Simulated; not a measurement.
# Cl + HLi (LiHCl) radical: an exchange reaction of three atoms

How does the energy of Cl + HLi (the system Cl + HLi), spin multiplicity 2 change over two coordinates at once? A grid of runs gives the map.

The runs use an electronic-structure code; UHF/aug-cc-pVTZ.

### 1 Reference: Cl radical by itself

File input.yaml:

```yaml
crystal:
  periodic: [false, false, false]
  atoms:
    - { symbol: Cl, position_ang: [0.0, 0.0, 0.0] }
magnetization:
  spin_polarized: true
  initial_magnetization: 1
basis:
  gaussian: { orbitals: aug-cc-pVTZ }
hamiltonian:
  xc: hf
```

The run is started by

```sh
dft run input.yaml --threads 1 --pin off --max-ram 2560MiB --backend cpu --events-out ev --progress --plain --runs-dir out
```

The log of the run:

```text
Warning: RAYON_NUM_THREADS=1 ignored (pool sized by the plan → 1); use --threads N
Engine: dft, x86_64-unknown-linux-gnu
Functional definition: HF
  exchange = exact_x
  correlation = 0
429 factors; their error is unknown
mean field evaluation 1: about -12502.9103 eV, gradient 5.7e0 eV
mean field evaluation 2: about -12503.1051 eV, gradient 2.0e0 eV
mean field evaluation 4: about -12503.1380 eV, gradient 1.4e-1 eV
mean field evaluation 8: about -12503.2496 eV, gradient 9.2e-5 eV
mean field evaluation 16: about -12503.2491 eV, gradient 1.3e-1 eV
mean field evaluation 32: about -12503.2165 eV, gradient 2.0e0 eV
mean field -12503.24957243 eV, -459.4859467798 hartree, gradient 3.8e-6 eV, S^2 0.760140; 0 other end points of the search recorded, 0 dependent functions left out
reference -12503.24957243 eV, -459.4859467798 hartree; 9, 8 occupied and 41, 42 virtual orbitals, 429 factors
Total energy: -12503.24957243 eV, -459.4859467798 hartree
```

Run time: 0.18 s. Hardware: 1 thread of Intel Xeon 6975P-C (Granite Rapids), shared host; peak memory 0.087 GiB.

### 2 Reference: LiH by itself

File input.yaml:

```yaml
crystal:
  periodic: [false, false, false]
  atoms:
    - { symbol: H, position_ang: [0.0, 0.0, 0.0] }
    - { symbol: Li, position_ang: [1.59, 0.0, 0.0] }
basis:
  gaussian: { orbitals: aug-cc-pVTZ }
hamiltonian:
  xc: hf
output:
  forces: true
relax:
  f_tol: 0.003
  max_steps: 120
```

The run is started by

```sh
dft run input.yaml --threads 1 --pin off --max-ram 2560MiB --backend cpu --events-out ev --progress --plain --runs-dir out
```

The log of the run, cut to the lines that bear on the results:

```text
Warning: RAYON_NUM_THREADS=1 ignored (pool sized by the plan → 1); use --threads N
[...]
Functional definition: HF
[...]
235 factors; their error is unknown
[...]
mean field -217.33113952 eV, -7.9867720651 hartree, gradient 2.1e-5 eV, S^2 0.000000; 0 other end points of the search recorded, 0 dependent functions left out
[...]
reference -217.33113952 eV, -7.9867720651 hartree; 2, 2 occupied and 67, 67 virtual orbitals, 235 factors
relax step   1: F+E_penalty+E_count = -217.33113952 eV  Δ(F+E_penalty+E_count) = +0.000e0 eV  max|allowed force component| = 1.197e-1 eV/Å  Δτ_max = 0.0000 Å  (23 SCF iters, accepted)
[...]
relax step   2: F+E_penalty+E_count = -217.33218044 eV  Δ(F+E_penalty+E_count) = -1.041e-3 eV  max|allowed force component| = 4.966e-3 eV/Å  Δτ_max = 0.0084 Å  (22 SCF iters, accepted)
[...]
relax step   3: F+E_penalty+E_count = -217.33218231 eV  Δ(F+E_penalty+E_count) = -1.865e-6 eV  max|allowed force component| = 4.217e-5 eV/Å  Δτ_max = 0.0004 Å  (22 SCF iters, accepted)
235 factors; their error is unknown
[...]
mean field -217.33218231 eV, -7.9868103867 hartree, gradient 2.0e-5 eV, S^2 0.000000; 1 other end points of the search recorded, 0 dependent functions left out
[...]
reference -217.33218231 eV, -7.9868103867 hartree; 2, 2 occupied and 67, 67 virtual orbitals, 235 factors
Total energy: -217.33218231 eV, -7.9868103867 hartree
Atom 0 at    -0.008805    -0.000000    -0.000000 Å, force     0.000042    -0.000000    -0.000000 eV/Å
Atom 1 at     1.598805     0.000000     0.000000 Å, force    -0.000042     0.000000     0.000000 eV/Å
Dipole moment:     1.256286    -0.000000    -0.000000 e Å
```

Wall time 0.3 s (1 thread of Intel Xeon 6975P-C (Granite Rapids), shared host); peak memory 0.1 GiB.

Relaxation path:

```
step  energy from step 1 (eV)  largest force component (eV/Å)
   1                   0.0000                          0.1197
   2                  -0.0010                          0.0050
   3                  -0.0010                          0.0000
```

The bond:

| bond | before (Å) | after (Å) | change (Å) |
| --- | --- | --- | --- |
| H1–Li2 | 1.590 | 1.608 | +0.018 |

### 3 The grid

- distance Cl1–H2: 17 values from 1.064 to 3.464 Å
- distance H2–Li3: 17 values from 1.272 to 3.672 Å

Nothing else is relaxed (the angle Cl1–H2–Li3 is fixed at 180 degrees). Energies count from Cl far from the relaxed HLi (each part in its own basis). Points are written as (first, second).

Below, 3 of the grid's runs; all are launched alike.

### 4 Grid point (2.039 Å, 1.337 Å)

File input.yaml:

```yaml
crystal:
  periodic: [false, false, false]
  atoms:
    - { symbol: Cl, position_ang: [-2.039, 0.0, 0.0] }
    - { symbol: H, position_ang: [0.0, 0.0, 0.0] }
    - { symbol: Li, position_ang: [1.337, 0.0, 0.0] }
magnetization:
  spin_polarized: true
  initial_magnetization: 1
basis:
  gaussian: { orbitals: aug-cc-pVTZ }
hamiltonian:
  xc: hf
output:
  forces: true
```

The run is started by

```sh
dft run input.yaml --threads 1 --pin off --max-ram 2560MiB --backend cpu --events-out ev --progress --plain --runs-dir out
```

The log of the run, cut to the lines that bear on the results:

```text
Warning: RAYON_NUM_THREADS=1 ignored (pool sized by the plan → 1); use --threads N
[...]
Functional definition: HF
[...]
664 factors; their error is unknown
[...]
mean field -12720.69843588 eV, -467.4770451196 hartree, gradient 2.7e-5 eV, S^2 0.773259; 0 other end points of the search recorded, 0 dependent functions left out
[...]
reference -12720.69843588 eV, -467.4770451196 hartree; 11, 10 occupied and 108, 109 virtual orbitals, 664 factors
Total energy: -12720.69843588 eV, -467.4770451196 hartree
Atom 0 at    -2.039000     0.000000     0.000000 Å, force     0.568375    -0.000000    -0.000000 eV/Å
Atom 1 at     0.000000     0.000000     0.000000 Å, force    -3.541831    -0.000000     0.000000 eV/Å
Atom 2 at     1.337000     0.000000     0.000000 Å, force     2.973456     0.000000    -0.000000 eV/Å
Dipole moment:     1.909366    -0.000000    -0.000000 e Å
```

It took 0.96 s on 1 thread of Intel Xeon 6975P-C (Granite Rapids), shared host; peak memory 0.17 GiB.

That is −11 kJ/mol from the zero.

### 5 Point (2.039 Å, 1.668 Å)

input.yaml, as its differences from that of step 4:

```diff
@@ -5,3 +5,3 @@
     - { symbol: H, position_ang: [0.0, 0.0, 0.0] }
-    - { symbol: Li, position_ang: [1.337, 0.0, 0.0] }
+    - { symbol: Li, position_ang: [1.668, 0.0, 0.0] }
 magnetization:
```

The run is started by

```sh
dft run input.yaml --threads 1 --pin off --max-ram 2560MiB --backend cpu --events-out ev --progress --plain --runs-dir out
```

The log of the run, cut to the lines that bear on the results:

```text
Warning: RAYON_NUM_THREADS=1 ignored (pool sized by the plan → 1); use --threads N
[...]
Functional definition: HF
[...]
664 factors; their error is unknown
[...]
mean field -12721.09108974 eV, -467.4914748828 hartree, gradient 2.6e-5 eV, S^2 0.772644; 0 other end points of the search recorded, 0 dependent functions left out
[...]
reference -12721.09108974 eV, -467.4914748828 hartree; 11, 10 occupied and 108, 109 virtual orbitals, 664 factors
Total energy: -12721.09108974 eV, -467.4914748828 hartree
Atom 0 at    -2.039000     0.000000     0.000000 Å, force     0.837515    -0.000000    -0.000000 eV/Å
Atom 1 at     0.000000     0.000000     0.000000 Å, force    -0.801349     0.000000     0.000000 eV/Å
Atom 2 at     1.668000     0.000000     0.000000 Å, force    -0.036166    -0.000000     0.000000 eV/Å
Dipole moment:     2.174836    -0.000000    -0.000000 e Å
```

It took 0.94 s on 1 thread of Intel Xeon 6975P-C (Granite Rapids), shared host; peak memory 0.17 GiB.

Energy on the map's scale: −49 kJ/mol.

### 6 Grid point (1.225 Å, 3.672 Å)

File input.yaml:

```yaml
crystal:
  periodic: [false, false, false]
  atoms:
    - { symbol: Cl, position_ang: [-1.225, 0.0, 0.0] }
    - { symbol: H, position_ang: [0.0, 0.0, 0.0] }
    - { symbol: Li, position_ang: [3.672, 0.0, 0.0] }
magnetization:
  spin_polarized: true
  initial_magnetization: 1
basis:
  gaussian: { orbitals: aug-cc-pVTZ }
hamiltonian:
  xc: hf
output:
  forces: true
```

The run is started by

```sh
dft run input.yaml --threads 1 --pin off --max-ram 2560MiB --backend cpu --events-out ev --progress --plain --runs-dir out
```

The log of the run, cut to the lines that bear on the results:

```text
Warning: RAYON_NUM_THREADS=1 ignored (pool sized by the plan → 1); use --threads N
[...]
Functional definition: HF
[...]
664 factors; their error is unknown
[...]
mean field -12722.37502228 eV, -467.5386585334 hartree, gradient 2.1e-5 eV, S^2 0.750029; 0 other end points of the search recorded, 0 dependent functions left out
[...]
reference -12722.37502228 eV, -467.5386585334 hartree; 11, 10 occupied and 108, 109 virtual orbitals, 664 factors
Total energy: -12722.37502228 eV, -467.5386585334 hartree
Atom 0 at    -1.225000     0.000000     0.000000 Å, force    -1.742963    -0.000000    -0.000000 eV/Å
Atom 1 at     0.000000     0.000000     0.000000 Å, force     1.709491     0.000000     0.000000 eV/Å
Atom 2 at     3.672000     0.000000     0.000000 Å, force     0.033472     0.000000     0.000000 eV/Å
Dipole moment:     0.408069     0.000000    -0.000000 e Å
```

It took 0.77 s on 1 thread of Intel Xeon 6975P-C (Granite Rapids), shared host; peak memory 0.17 GiB.

On the map this point reads −173 kJ/mol.

### 7 All points together

289 points were computed. Energies in kJ/mol, from Cl far from the relaxed HLi (each part in its own basis); the table lists every other line.

| distance H2–Li3 (Å) ↓, distance Cl1–H2 (Å) → | 1.064 | 1.225 | 1.460 | 1.735 | 2.039 | 2.367 | 2.715 | 3.082 | 3.464 |
| --- | --- | --- | --- | --- | --- | --- | --- | --- | --- |
| 3.672 | −71 | −173 | −132 | −3 | 90 | 123 | 134 | 137 | 138 |
| 3.290 | −69 | −171 | −132 | −9 | 84 | 118 | 129 | 133 | 134 |
| 2.923 | −64 | −167 | −131 | −19 | 66 | 110 | 119 | 123 | 124 |
| 2.575 | −55 | −159 | −128 | −34 | 30 | 73 | 96 | 102 | 104 |
| 2.247 | −41 | −146 | −122 | −53 | −6 | 32 | 50 | 58 | 62 |
| 1.943 | −20 | −125 | −109 | −68 | −35 | −6 | 9 | 15 | 18 |
| 1.668 | 9 | −93 | −82 | −70 | −49 | −26 | −15 | −9 | −6 |
| 1.433 | 51 | −47 | −32 | −43 | −33 | −14 | −4 | 2 | 5 |
| 1.272 | 99 | 6 | 31 | 6 | 11 | 28 | 38 | 43 | 47 |

The dipole moment (D) at each point:

```
distance H2–Li3 (Å) ↓, distance Cl1–H2 (Å) →  1.064  1.225  1.460  1.735  2.039  2.367  2.715  3.082  3.464
                                       3.672    1.6    2.0    2.8    4.5    2.8    1.7    1.2    1.0    0.9
                                       3.290    1.5    2.0    3.1    5.9    4.4    2.8    2.1    1.8    1.6
                                       2.923    1.3    2.0    3.5    7.8   15.7   20.3    3.8    3.3    3.1
                                       2.575    0.9    1.7    4.0    9.6   14.6   16.0    7.3    6.1    5.6
                                       2.247    0.2    1.2    4.4   10.4   13.2   12.2    9.8    8.8    8.4
                                       1.943    0.7    0.4    4.8   10.3   11.8   10.2    8.5    7.7    7.4
                                       1.668    1.8    0.8    4.9    9.9   10.4    8.9    7.5    6.9    6.6
                                       1.433    2.7    1.9    4.7    9.3    9.5    8.0    6.9    6.3    6.1
                                       1.272    3.2    2.7    3.9    9.0    9.0    7.6    6.5    6.0    5.7
```

### 8 What came out

```
               quantity                                                                             value
           lowest point                                                   (1.225 Å, 3.672 Å), −173 kJ/mol
 highest computed point                                   (3.464 Å, 3.672 Å), 311 kJ/mol above the lowest
      dipole moment (D)  0.1 at (1.129 Å, 2.091 Å) to 21.9 at (2.539 Å, 2.923 Å); 2.0 at the lowest point
time for the whole task                                                   14 min on 1 thread, shared host
```

What this shows: The lowest computed point is at (1.225 Å, 3.672 Å), −173 kJ/mol from Cl far from the relaxed HLi (each part in its own basis). It lies at the edge of the scanned range, so the true minimum may lie outside. The highest computed point, (3.464 Å, 3.672 Å), lies 311 kJ/mol above the lowest. Between some neighbouring points the energy changes steeply; a change of electronic state there was not ruled out.
